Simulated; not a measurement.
# CdCl: a trial structure relaxed

Aim: relax CdCl from this start, random cell with space group I4_1md (No. 109), and see where it ends.

Program: an electronic-structure code. Level of theory: DFT PBE, scalar-relativistic, plane waves, PAW. These are calculated values, not measurements.

## 1. The starting structure

Symmetry: I4_1md, No. 109, tetragonal system. Conventional cell: a = 6.123 Å, b = 6.123 Å, c = 5.673 Å, α = 90.00°, β = 90.00°, γ = 90.00°. Around Cd (site symmetry 2mm) lie 2 Cl at 2.76 to 2.91 Å. Cl (site symmetry 2mm) has 2 Cd at 2.76 to 2.91 Å as nearest neighbours.

Coordinates:

```xyz
4
Lattice="-3.0617 3.0617 2.8364 3.0617 -3.0617 2.8364 3.0617 3.0617 -2.8364" Properties=species:S:1:pos:R:3 pbc="T T T"
Cd    0.0000    0.0000    1.3435
Cd    0.0000    3.0617    2.7617
Cl    0.0000    3.0617    0.0000
Cl    0.0000    0.0000    4.2545
```

## 2. Coarse relaxation

input.yaml reads:

```yaml
crystal:
  lattice:
    - [-3.0617374516, 3.0617374516, 2.8363506182]
    - [3.0617374516, -3.0617374516, 2.8363506182]
    - [3.0617374516, 3.0617374516, -2.8363506182]
  atoms:
    - { symbol: Cd, position: [0.2368406489, 0.2368406489, 0.0] }
    - { symbol: Cd, position: [0.9868406489, 0.4868406489, 0.5] }
    - { symbol: Cl, position: [0.5, 0.0, 0.5] }
    - { symbol: Cl, position: [0.75, 0.75, 0.0] }
basis:
  ecutwfc: 420
kpoints:
  mp_grid: { grid: [4, 4, 4] }
hamiltonian:
  xc: pbe
scf:
  occupations: { method: gaussian, width: 0.1 }
  lower_state_search: "off"
output:
  forces: true
  stress: true
  eigenvalues: true
relax:
  adjacent_minimum: "off"
  f_tol: 0.04
  max_steps: 70
  cell: { stress_tol: 0.4 }
```

Run with:

```
dft run input.yaml --threads 1 --pin off --max-ram 2560MiB --backend cpu --events-out ev --progress --plain --runs-dir out
```

Standard output:

```text
Warning: RAYON_NUM_THREADS=1 ignored (pool sized by the plan → 1); use --threads N
Engine: dft, aarch64-unknown-linux-gnu
Pseudopotentials: kind: paw
Pseudopotential: Cd, paw, valence charge 20, recommended cutoff 420 eV (normal), Cd.paw
Pseudopotential: Cl, paw, valence charge 7, recommended cutoff 420 eV (normal), Cl.paw
Functional definition: PBE
  parameter kappa = 0.804
  parameter beta = 0.06672455060314922
  exchange = pbe_x(kappa = kappa, mu = beta*pi^2/3)
  correlation = pbe_c(beta = beta)
Crystal: 4 atoms, lattice volume = 106.354 Å³
Basis set: ecut = 420 eV, 2097 PW (Γ), exchange–correlation on 72×72×72 points (8 copies of the dense FFT grid, shifted against one another)
Bands: 33, of which v1, the nominal top of the filled ones, is band 27 counted from 1 (26 counted from 0)
Symmetry: 8 space group operations
Space group: I41md (ITA 109), of the structure as read, at distance tolerance 4.7e-5 Å
k-points: 13 of 64 (time reversal used)
Non-local potential: Cd, projectors of the file, l = 0: 3, l = 1: 2, l = 2: 2, l = 3: 1
Non-local potential: Cl, projectors of the file, l = 0: 2, l = 1: 2, l = 2: 2
PAW form: soft (Blöchl's): semilocal exchange-correlation on the pseudo side does not see the compensation charge
PAW one-centre angular grid: Cd, 590 points (default); XC on 64 Gauss nodes
PAW one-centre angular grid: Cl, 110 points (default); XC on 64 Gauss nodes
Initial density: superposition of atomic densities (neutral atoms: chi_scale 0, normalization atom), corrected by the library's trained network
Initial wavefunctions: pseudopotential atomic-orbital guess
Functional: x = pbe(κ = 0.804, μ = 0.2195149727645171), c = pbe(β = 0.06672455060314922)
SCF iter   1: F=—  HF=-18669.131400 eV  |F-HF|=—  |Δ(HF+E_count)|=         —  Δρ=2.77e-3  dr2=9.48e-3  ethr=1.77e-3  ⟨swp⟩=5.8  Hψ=1662  notcnv=0  defer=1
preconditioner: auto → LDOS  [insulator: Δε(μ)=0.144 eV  Ē_g=11.367 eV  σ=0.100 eV  W_gap=0.68  n_scr=18 (ndim 8)  ℏωp=22.2 eV  f_vac=0.032  D(μ)=3.76/eV (n_scr^D=18)  ε∞_Penn≈4.8  β→1.0]
SCF iter   2: F=—  HF=-18669.131370 eV  |F-HF|=—  |Δ(HF+E_count)|=   2.97e-5  Δρ=1.42e-3  dr2=4.35e-3  ethr=1.76e-5  ⟨swp⟩=2.5  Hψ=796  notcnv=0  defer=2
SCF iter   3: F=—  HF=-18669.130553 eV  |F-HF|=—  |Δ(HF+E_count)|=   8.17e-4  Δρ=1.34e-3  dr2=1.66e-3  ethr=8.05e-6  ⟨swp⟩=2.2  Hψ=690  notcnv=0  defer=2
SCF iter   4: F=—  HF=-18669.130063 eV  |F-HF|=—  |Δ(HF+E_count)|=   4.90e-4  Δρ=4.44e-4  dr2=1.95e-4  ethr=3.07e-6  ⟨swp⟩=2.0  Hψ=697  notcnv=0  defer=2
SCF iter   5: F=—  HF=-18669.129999 eV  |F-HF|=—  |Δ(HF+E_count)|=   6.33e-5  Δρ=5.18e-5  dr2=2.68e-6  ethr=3.60e-7  ⟨swp⟩=2.2  Hψ=692  notcnv=0  defer=2
SCF iter   6: F=—  HF=-18669.129984 eV  |F-HF|=—  |Δ(HF+E_count)|=   1.57e-5  Δρ=2.15e-5  dr2=5.22e-7  ethr=4.96e-9  ⟨swp⟩=2.1  Hψ=648  notcnv=0  defer=2
SCF iter   7: F=-18669.129984 eV  HF=-18669.129984 eV  |F-HF|=1.28e-8  |Δ(HF+E_count)|=   7.29e-8  Δρ=6.10e-6  dr2=4.01e-8  ethr=1.85e-10  ⟨swp⟩=7.3  Hψ=1957  notcnv=0
SCF 1 converged in 7 iterations: F = -18669.129984 eV  dr2 = 4.01e-8
relax step   1: F+E_penalty+E_count = -18669.12998380 eV  Δ(F+E_penalty+E_count) = +0.000e0 eV  max|allowed force component| = 6.654e-2 eV/Å  Δτ_max = 0.0000 Å  P = -0.777 GPa  Ω = 106.354 Å³  (7 SCF iters, dr2 threshold 1.00e-7 eV, accepted)
Crystal: 4 atoms, lattice volume = 106.528 Å³
Basis set: ecut = 420 eV, 2065 PW (Γ), exchange–correlation on 72×72×72 points (8 copies of the dense FFT grid, shifted against one another)
Initial density: handed on by an earlier stage of this run
Initial wavefunctions: those handed on with the density
iter 1 solved again at ethr=4.81e-6 eV; its pass at ethr=3.10e-3 eV (dr2=2.60e-3 eV) is discarded
SCF iter   1: F=—  HF=-18669.233750 eV  |F-HF|=—  |Δ(HF+E_count)|=         —  Δρ=2.17e-3  dr2=2.43e-3  ethr=4.81e-6  ⟨swp⟩=2.1  Hψ=2281  notcnv=0
preconditioner: auto → LDOS  [insulator: Δε(μ)=0.225 eV  Ē_g=11.470 eV  σ=0.100 eV  W_gap=0.64  n_scr=18 (ndim 8)  ℏωp=22.2 eV  f_vac=0.051  D(μ)=3.14/eV (n_scr^D=18)  ε∞_Penn≈4.7  β→1.0]
SCF iter   2: F=—  HF=-18669.233626 eV  |F-HF|=—  |Δ(HF+E_count)|=   1.24e-4  Δρ=8.50e-4  dr2=9.31e-4  ethr=4.50e-6  ⟨swp⟩=2.0  Hψ=705  notcnv=0
SCF iter   3: F=—  HF=-18669.233332 eV  |F-HF|=—  |Δ(HF+E_count)|=   2.94e-4  Δρ=2.76e-4  dr2=1.31e-4  ethr=1.72e-6  ⟨swp⟩=2.0  Hψ=652  notcnv=0
SCF iter   4: F=—  HF=-18669.233311 eV  |F-HF|=—  |Δ(HF+E_count)|=   2.09e-5  Δρ=1.07e-4  dr2=2.34e-5  ethr=2.43e-7  ⟨swp⟩=2.0  Hψ=649  notcnv=0
SCF iter   5: F=—  HF=-18669.233308 eV  |F-HF|=—  |Δ(HF+E_count)|=   3.26e-6  Δρ=5.36e-5  dr2=4.29e-6  ethr=4.34e-8  ⟨swp⟩=2.0  Hψ=532  notcnv=0
SCF iter   6: F=-18669.233307 eV  HF=-18669.233307 eV  |F-HF|=4.76e-8  |Δ(HF+E_count)|=   1.09e-6  Δρ=9.15e-6  dr2=1.29e-7  ethr=7.41e-10  ⟨swp⟩=3.0  Hψ=1593  notcnv=0
SCF 2 converged in 6 iterations: F = -18669.233307 eV  dr2 = 1.29e-7
relax step   2: F+E_penalty+E_count = -18669.23330656 eV  Δ(F+E_penalty+E_count) = -1.033e-1 eV  max|allowed force component| = 8.536e-2 eV/Å  Δτ_max = 0.0157 Å  P = +0.145 GPa  Ω = 106.528 Å³  energy of the carried Pulay correction = -3.181e-5 eV  (6 SCF iters, dr2 threshold 4.00e-7 eV, accepted)
Crystal: 4 atoms, lattice volume = 112.009 Å³
Basis set: ecut = 420 eV, 2177 PW (Γ), exchange–correlation on 72×72×72 points (8 copies of the dense FFT grid, shifted against one another)
iter 1 solved again at ethr=4.21e-5 eV; its pass at ethr=3.10e-3 eV (dr2=2.27e-2 eV) is discarded
SCF iter   1: F=—  HF=-18669.298035 eV  |F-HF|=—  |Δ(HF+E_count)|=         —  Δρ=5.42e-3  dr2=2.30e-2  ethr=4.21e-5  ⟨swp⟩=2.0  Hψ=2549  notcnv=0
preconditioner: auto → LDOS  [insulator: Δε(μ)=0.190 eV  Ē_g=11.508 eV  σ=0.100 eV  W_gap=0.82  n_scr=18 (ndim 8)  ℏωp=21.6 eV  f_vac=0.091  D(μ)=1.43/eV (n_scr^D=4)  ε∞_Penn≈4.5  β→1.0]
SCF iter   2: F=—  HF=-18669.295851 eV  |F-HF|=—  |Δ(HF+E_count)|=   2.18e-3  Δρ=2.92e-3  dr2=1.03e-2  ethr=4.21e-5  ⟨swp⟩=2.1  Hψ=781  notcnv=0
SCF iter   3: F=—  HF=-18669.292409 eV  |F-HF|=—  |Δ(HF+E_count)|=   3.44e-3  Δρ=6.63e-4  dr2=6.28e-4  ethr=1.90e-5  ⟨swp⟩=2.0  Hψ=705  notcnv=0
SCF iter   4: F=—  HF=-18669.292201 eV  |F-HF|=—  |Δ(HF+E_count)|=   2.08e-4  Δρ=1.26e-4  dr2=1.53e-5  ethr=1.16e-6  ⟨swp⟩=2.1  Hψ=697  notcnv=0
SCF iter   5: F=—  HF=-18669.292230 eV  |F-HF|=—  |Δ(HF+E_count)|=   2.86e-5  Δρ=2.96e-5  dr2=1.13e-6  ethr=2.82e-8  ⟨swp⟩=2.0  Hψ=636  notcnv=0
SCF iter   6: F=-18669.292231 eV  HF=-18669.292231 eV  |F-HF|=4.10e-8  |Δ(HF+E_count)|=   9.41e-7  Δρ=1.06e-5  dr2=7.88e-8  ethr=7.41e-10  ⟨swp⟩=7.5  Hψ=2000  notcnv=0
SCF 3 converged in 6 iterations: F = -18669.292231 eV  dr2 = 7.88e-8
relax step   3: F+E_penalty+E_count = -18669.29223090 eV  Δ(F+E_penalty+E_count) = -5.892e-2 eV  max|allowed force component| = 2.464e-1 eV/Å  Δτ_max = 0.0524 Å  P = +1.331 GPa  Ω = 112.009 Å³  energy of the carried Pulay correction = -1.012e-3 eV  (6 SCF iters, dr2 threshold 4.00e-7 eV, accepted)
Crystal: 4 atoms, lattice volume = 121.020 Å³
Basis set: ecut = 420 eV, 2337 PW (Γ), exchange–correlation on 72×72×72 points (8 copies of the dense FFT grid, shifted against one another)
iter 1 solved again at ethr=6.34e-5 eV; its pass at ethr=3.10e-3 eV (dr2=3.43e-2 eV) is discarded
SCF iter   1: F=—  HF=-18669.333169 eV  |F-HF|=—  |Δ(HF+E_count)|=         —  Δρ=3.79e-3  dr2=3.15e-2  ethr=6.34e-5  ⟨swp⟩=1.2  Hψ=2080  notcnv=0
preconditioner: auto → LDOS  [insulator: Δε(μ)=0.182 eV  Ē_g=11.261 eV  σ=0.100 eV  W_gap=0.80  n_scr=18 (ndim 8)  ℏωp=20.8 eV  f_vac=0.114  D(μ)=1.28/eV (n_scr^D=4)  ε∞_Penn≈4.4  β→1.0]
SCF iter   2: F=—  HF=-18669.324246 eV  |F-HF|=—  |Δ(HF+E_count)|=   8.92e-3  Δρ=2.68e-3  dr2=7.36e-3  ethr=5.83e-5  ⟨swp⟩=2.0  Hψ=728  notcnv=0
preconditioner: auto → Resta (q_TF=auto, 2.385 Å⁻¹)  ε∞=4.4  [insulator: Δε(μ)=0.217 eV  Ē_g=11.308 eV  σ=0.100 eV  W_gap=0.86  n_scr=18 (ndim 8)  ℏωp=20.8 eV  f_vac=0.112  D(μ)=1.06/eV (n_scr^D=0)  ε∞_Penn≈4.4  β→0.5]
SCF iter   3: F=—  HF=-18669.322136 eV  |F-HF|=—  |Δ(HF+E_count)|=   2.11e-3  Δρ=5.35e-4  dr2=5.60e-4  ethr=1.36e-5  ⟨swp⟩=2.2  Hψ=796  notcnv=0
SCF iter   4: F=—  HF=-18669.322002 eV  |F-HF|=—  |Δ(HF+E_count)|=   1.34e-4  Δρ=1.98e-4  dr2=6.14e-5  ethr=1.04e-6  ⟨swp⟩=2.8  Hψ=655  notcnv=0
SCF iter   5: F=—  HF=-18669.322008 eV  |F-HF|=—  |Δ(HF+E_count)|=   5.91e-6  Δρ=5.73e-5  dr2=4.48e-6  ethr=1.14e-7  ⟨swp⟩=2.8  Hψ=775  notcnv=0
SCF iter   6: F=-18669.322012 eV  HF=-18669.322011 eV  |F-HF|=3.95e-7  |Δ(HF+E_count)|=   3.85e-6  Δρ=1.46e-5  dr2=3.77e-7  ethr=7.41e-10  ⟨swp⟩=7.1  Hψ=2148  notcnv=0
SCF 4 converged in 6 iterations: F = -18669.322012 eV  dr2 = 3.77e-7
relax step   4: F+E_penalty+E_count = -18669.32201187 eV  Δ(F+E_penalty+E_count) = -2.978e-2 eV  max|allowed force component| = 4.060e-3 eV/Å  Δτ_max = 0.0301 Å  P = -0.535 GPa  Ω = 121.020 Å³  energy of the carried Pulay correction = -2.522e-3 eV  (6 SCF iters, dr2 threshold 4.00e-7 eV, accepted)
Crystal: 4 atoms, lattice volume = 120.395 Å³
Basis set: ecut = 420 eV, 2369 PW (Γ), exchange–correlation on 72×72×72 points (8 copies of the dense FFT grid, shifted against one another)
iter 1 solved again at ethr=5.34e-7 eV; its pass at ethr=3.10e-3 eV (dr2=2.88e-4 eV) is discarded
SCF iter   1: F=—  HF=-18669.327766 eV  |F-HF|=—  |Δ(HF+E_count)|=         —  Δρ=3.87e-4  dr2=2.07e-4  ethr=5.34e-7  ⟨swp⟩=2.8  Hψ=2354  notcnv=0
preconditioner: auto → Resta (q_TF=auto, 2.387 Å⁻¹)  ε∞=4.4  [insulator: Δε(μ)=0.252 eV  Ē_g=11.339 eV  σ=0.100 eV  W_gap=0.89  n_scr=18 (ndim 8)  ℏωp=20.9 eV  f_vac=0.112  D(μ)=0.94/eV (n_scr^D=0)  ε∞_Penn≈4.4]
SCF iter   2: F=—  HF=-18669.327734 eV  |F-HF|=—  |Δ(HF+E_count)|=   3.26e-5  Δρ=2.33e-4  dr2=8.20e-5  ethr=3.84e-7  ⟨swp⟩=1.0  Hψ=429  notcnv=0
SCF iter   3: F=—  HF=-18669.327714 eV  |F-HF|=—  |Δ(HF+E_count)|=   1.96e-5  Δρ=3.83e-5  dr2=2.17e-6  ethr=1.52e-7  ⟨swp⟩=2.5  Hψ=617  notcnv=0
SCF iter   4: F=-18669.327715 eV  HF=-18669.327715 eV  |F-HF|=1.29e-7  |Δ(HF+E_count)|=   7.81e-7  Δρ=1.69e-5  dr2=3.50e-7  ethr=7.41e-10  ⟨swp⟩=6.9  Hψ=1931  notcnv=0
SCF 5 converged in 4 iterations: F = -18669.327715 eV  dr2 = 3.50e-7
relax step   5: F+E_penalty+E_count = -18669.32771514 eV  Δ(F+E_penalty+E_count) = -5.703e-3 eV  max|allowed force component| = 1.849e-3 eV/Å  Δτ_max = 0.0010 Å  P = -0.008 GPa  Ω = 120.395 Å³  energy of the carried Pulay correction = -2.421e-3 eV  (4 SCF iters, dr2 threshold 4.00e-7 eV, accepted)
Basis set: ecut = 420 eV, 2369 PW (Γ), exchange–correlation on 80×80×80 points (8 copies of the dense FFT grid, shifted against one another)
Initial wavefunctions: pseudopotential atomic-orbital guess (no wavefunctions were taken with the density)
iter 1 solved again at ethr=1.29e-7 eV; its pass at ethr=3.10e-3 eV (dr2=6.97e-5 eV) is discarded
SCF iter   1: F=—  HF=-18669.331909 eV  |F-HF|=—  |Δ(HF+E_count)|=         —  Δρ=2.23e-4  dr2=6.72e-6  ethr=1.29e-7  ⟨swp⟩=3.0  Hψ=2821  notcnv=0
preconditioner: auto → Resta (q_TF=auto, 2.387 Å⁻¹)  ε∞=4.4  [insulator: Δε(μ)=0.251 eV  Ē_g=11.335 eV  σ=0.100 eV  W_gap=0.89  n_scr=18 (ndim 8)  ℏωp=20.9 eV  f_vac=0.116  D(μ)=0.95/eV (n_scr^D=0)  ε∞_Penn≈4.4]
SCF iter   2: F=—  HF=-18669.332067 eV  |F-HF|=—  |Δ(HF+E_count)|=   1.58e-4  Δρ=1.17e-4  dr2=1.89e-6  ethr=1.24e-8  ⟨swp⟩=2.2  Hψ=587  notcnv=0
SCF iter   3: F=—  HF=-18669.332123 eV  |F-HF|=—  |Δ(HF+E_count)|=   5.60e-5  Δρ=1.05e-5  dr2=5.89e-8  ethr=3.51e-9  ⟨swp⟩=2.0  Hψ=678  notcnv=0
SCF iter   4: F=—  HF=-18669.332123 eV  |F-HF|=—  |Δ(HF+E_count)|=   6.68e-8  Δρ=2.71e-6  dr2=9.24e-9  ethr=1.09e-10  ⟨swp⟩=2.0  Hψ=750  notcnv=0
SCF iter   5: F=-18669.332123 eV  HF=-18669.332123 eV  |F-HF|=1.67e-10  |Δ(HF+E_count)|=   1.44e-8  Δρ=6.01e-7  dr2=8.65e-10  ethr=4.74e-12  ⟨swp⟩=4.7  Hψ=1511  notcnv=0
SCF 6 converged in 5 iterations: F = -18669.332123 eV  dr2 = 8.65e-10
relax step   6: F+E_penalty+E_count = -18669.33212323 eV  Δ(F+E_penalty+E_count) = -4.408e-3 eV  max|allowed force component| = 1.856e-3 eV/Å  Δτ_max = 0.0000 Å  P = +0.065 GPa  Ω = 120.395 Å³  stress off target by 1.03e-1 GPa  SCF on the basis re-selected at this cell (its energy is not comparable with the rows above)  (5 SCF iters)
basis re-selected at this cell: Δ(F+E_penalty+E_count) = -4.408e-3 eV, ΔP = +0.073 GPa vs the last step (what re-selecting the basis moved, of the pressure what is left beyond the Pulay correction that the steps carried, after the strain that the cell walked since its last selection, with what the two solves' SCF thresholds leave and, on support functions, any second-order correction that the steps lacked; it is no measure of the basis error at this ecutwfc). The dense FFT grid was sized anew with the basis: this SCF ran on 40×40×40 points, the steps before it on 36×36×36, so part of this shift can come from that change (see relax.cell in the input reference). This SCF's stress stands 1.03e-1 GPa from its target on what of the cell is left free (relax.cell.stress_tol is 4.00e-1 GPa) and its largest allowed force component is 1.86e-3 eV/Å (relax.f_tol is 4.00e-2 eV/Å): within both
SCF converged after 5 iterations
Free energy (F): -18669.332123 eV
Harris-Foulkes:  -18669.332123 eV  (|F-HF|=1.67e-10)
Internal energy: -18669.327395 eV  (E = F + TS)
E sigma→0 (E₀):  -18669.329759 eV
Entropy (-TS):   -0.004728 eV (-1.182 meV/atom)
Fermi energy:    5.832013 eV
--- Per-component energies (eV) ---
  E_band       = -1139.984459
  E_kinetic    = 1329.820265
  E_local      = -8611.305444  (includes V_loc(G=0)·N_el)
  E_nonlocal   = 123.717298
  E_hartree    = 3888.693227
  E_xc         = -564.910594
  E_vxc        = -683.236651  (∫ρ·V_xc dr)
  E_paw        = -9485.865499  (= ΣΔE_a)
  E_vpaw       = -1076.365116  (= ΣTr[D̂ρ^β])
  E_aug_tail   = 0.000208  (compensation charges beyond the density's cutoff)
  E_ewald      = -5349.476857
  E_smearing   = -0.004728  (= −TS)
  E_closure    = 0.000000  (closes the sum)
  Σ components = -18669.332123   (vs F -18669.332123, Δ=0.00e0)
--- Forces (eV/Å), atoms counted from 1 ---
  atom   1  Cd    -0.00000000     0.00000000     0.00185611
  atom   2  Cd     0.00000000     0.00000000     0.00185611
  atom   3  Cl     0.00000000     0.00000000    -0.00185567
  atom   4  Cl    -0.00000000     0.00000000    -0.00185567
  max |Σ_I F_I| component: 8.81e-7 eV/Å
--- Stress (GPa, compression-positive) ---
        0.102865      -0.000000       0.000000
       -0.000000       0.102865       0.000000
        0.000000       0.000000      -0.012037
  P = ⅓ Tr σ = 0.0646 GPa (0.646 kbar)
--- Band table (eV; the first three rows and the last of 13) ---
  k-point 0: bands = ["-96.7915", "-96.7913", "-57.8805", "-57.8805", "-57.8788", "-57.8788", "-57.8120", "-57.8116", "-9.8349", "-9.4154", "-2.8563", "-2.7856", "-2.6833", "-2.6833", "-2.6412", "-2.6412", "-2.5845", "-2.5833", "-2.5363", "-2.4686", "1.2769", "1.2992", "1.9124", "1.9124", "2.8829", "3.1161", "3.1161", "6.3557", "8.9735", "8.9735", "10.6544", "11.3346", "11.3346"]
  k-point 1: bands = ["-96.7914", "-96.7913", "-57.8803", "-57.8803", "-57.8791", "-57.8791", "-57.8119", "-57.8117", "-9.7723", "-9.4756", "-2.8427", "-2.7598", "-2.7172", "-2.6776", "-2.6755", "-2.6095", "-2.6084", "-2.5412", "-2.5402", "-2.4769", "1.2058", "1.2125", "1.9007", "2.1505", "2.2858", "3.0070", "3.9414", "5.6715", "9.2850", "9.4320", "10.5104", "10.7793", "12.2420"]
  k-point 2: bands = ["-96.7914", "-96.7914", "-57.8797", "-57.8797", "-57.8797", "-57.8797", "-57.8118", "-57.8118", "-9.6227", "-9.6227", "-2.7905", "-2.7905", "-2.7058", "-2.7058", "-2.6606", "-2.6606", "-2.5601", "-2.5601", "-2.4995", "-2.4995", "1.1381", "1.1381", "1.9548", "1.9548", "2.6341", "2.6341", "4.8054", "4.8054", "9.9737", "9.9737", "10.0478", "10.0478", "13.7124"]
  k-point 12: bands = ["-96.7914", "-96.7914", "-57.8807", "-57.8807", "-57.8787", "-57.8787", "-57.8118", "-57.8118", "-9.6146", "-9.6146", "-2.7322", "-2.7322", "-2.6774", "-2.6774", "-2.6706", "-2.6706", "-2.6261", "-2.6261", "-2.4744", "-2.4744", "1.1196", "1.1196", "1.3690", "1.3690", "3.3344", "3.3344", "4.6522", "4.6522", "8.4130", "8.4130", "13.1304", "13.1304", "13.4449"]
--- Relaxed structure (5 steps of the walk, 5 accepted, 1 SCFs on fresh bases) ---
  F+E_penalty+E_count = -18669.33212323 eV   max|allowed force component| = 1.856e-3 eV/Å   (the final SCF, on the basis selected at the relaxed cell)
  cell:  # Å, volume = 120.3945 Å³
    - [-3.3748948154483815, 3.3748948154483815, 2.6425687613622793]
    - [3.3748948154483815, -3.3748948154483815, 2.6425687613622793]
    - [3.3748948154483815, 3.3748948154483815, -2.6425687613622793]
  atoms:
    - { symbol: Cd, position: [0.24337301834319847, 0.24337301834319847, 2.0267615787425209e-19] }
    - { symbol: Cd, position: [0.9933730183431986, 0.49337301834319863, 0.5] }
    - { symbol: Cl, position: [0.49346763055680154, -0.00653236944319845, 0.5] }
    - { symbol: Cl, position: [0.7434676305568014, 0.7434676305568014, -4.148298964701729e-18] }
```

Run time: 23 s. Hardware: 1 thread of Arm Neoverse V2, shared host; peak memory 0.35 GiB.

Step by step:

```
step  E - E(step 1) (eV/cell)  largest force component (eV/Å)  pressure (GPa)  volume (Å³)
   1                   0.0000                          0.0665           -0.78       106.35
   2                  -0.1033                          0.0854            0.14       106.53
   3                  -0.1622                          0.2464            1.33       112.01
   4                  -0.1920                          0.0041           -0.54       121.02
   5                  -0.1977                          0.0018           -0.01       120.39
   6                  -0.2021                          0.0019            0.06       120.39
```

Step 1 is the start. Step 6 repeats the geometry before it on a plane-wave basis chosen anew for that cell, so its energy need not be comparable with the rows above.

Lengths and angles in the start's conventional setting:

|  | before | after | change |
| --- | --- | --- | --- |
| a (Å) | 6.123 | 6.750 | +10.2 % |
| b (Å) | 6.123 | 6.750 | +10.2 % |
| c (Å) | 5.673 | 5.285 | -6.8 % |
| volume (Å³/atom) | 26.59 | 30.10 | +13.2 % |
| shortest distance (Å) | 2.762 | 2.642 | -4.3 % |
| space group (0.01 Å) | I4_1md | I4_1/amd | changed |

The end holds layers, chains or molecules that no bond joins, and this functional has no dispersion term, so the space between them comes out too large.

Forces and stress were held to the start's 8 operations: a distortion of lower symmetry was not tested.

[end of part 1 of 2]
